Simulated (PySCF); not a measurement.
# C2H10BOP: the cost of one run

Programs: PySCF 2.14.0, with density-fitted response routines of our own. Each step states its level of theory. These are calculated values for one molecule in the gas phase, unless marked as measured. Atoms are numbered from 0 throughout.

**1. Starting geometry**

15 atoms, charge 0, multiplicity 1; geometry from: GFN2-xTB. The atoms were then displaced at random by about 0.01 Å, so the start is not that level's minimum.

Bonds of the start (Å): C0–C1 1.49, C1–O2 1.39, O2–B3 1.53, B3–P4 1.91, C0–H5 1.10, C0–H6 1.11, C0–H7 1.09, C1–H8 1.11, C1–H9 1.09, B3–H10 1.19, B3–H11 1.18, P4–H12 1.38, P4–H13 1.37, P4–H14 1.40.

**2. Relaxing the molecule at PBE0-D3(BJ)/def2-SVP**

What the job is given:

```
{"job": {"xc": "PBE0", "basis": "def2-SVP", "d3": "d3bj", "grid": 1, "shake": 0.01, "kind": "geom"}, "charge": 0, "multiplicity": 1}
C     -2.144530     0.303900     0.634280
C     -1.154220    -0.726490     0.200700
O      0.102580    -0.144450     0.092820
B      1.362500    -0.916880    -0.301440
P      2.067290     0.843350    -0.038460
H     -3.156730    -0.111530     0.706760
H     -2.187500     1.133100    -0.099600
H     -1.870740     0.752660     1.589770
H     -1.124630    -1.536470     0.956790
H     -1.439220    -1.153890    -0.759270
H      1.722360    -1.709680     0.505210
H      1.383200    -1.262430    -1.427900
H      1.721780     1.318110     1.213550
H      1.365220     1.769560    -0.771300
H      3.337310     1.423770    -0.127910
```

Run with:

```bash
$ OMP_NUM_THREADS=1 python probes_run.py task.json out
```

One launch serves the whole session: the jobs run in the order shown.

**Question.** How long does this first job take on 1 thread of Arm Neoverse V2, shared host, and how much memory does it need?

About 49 s, with a peak of 0.51 GiB.
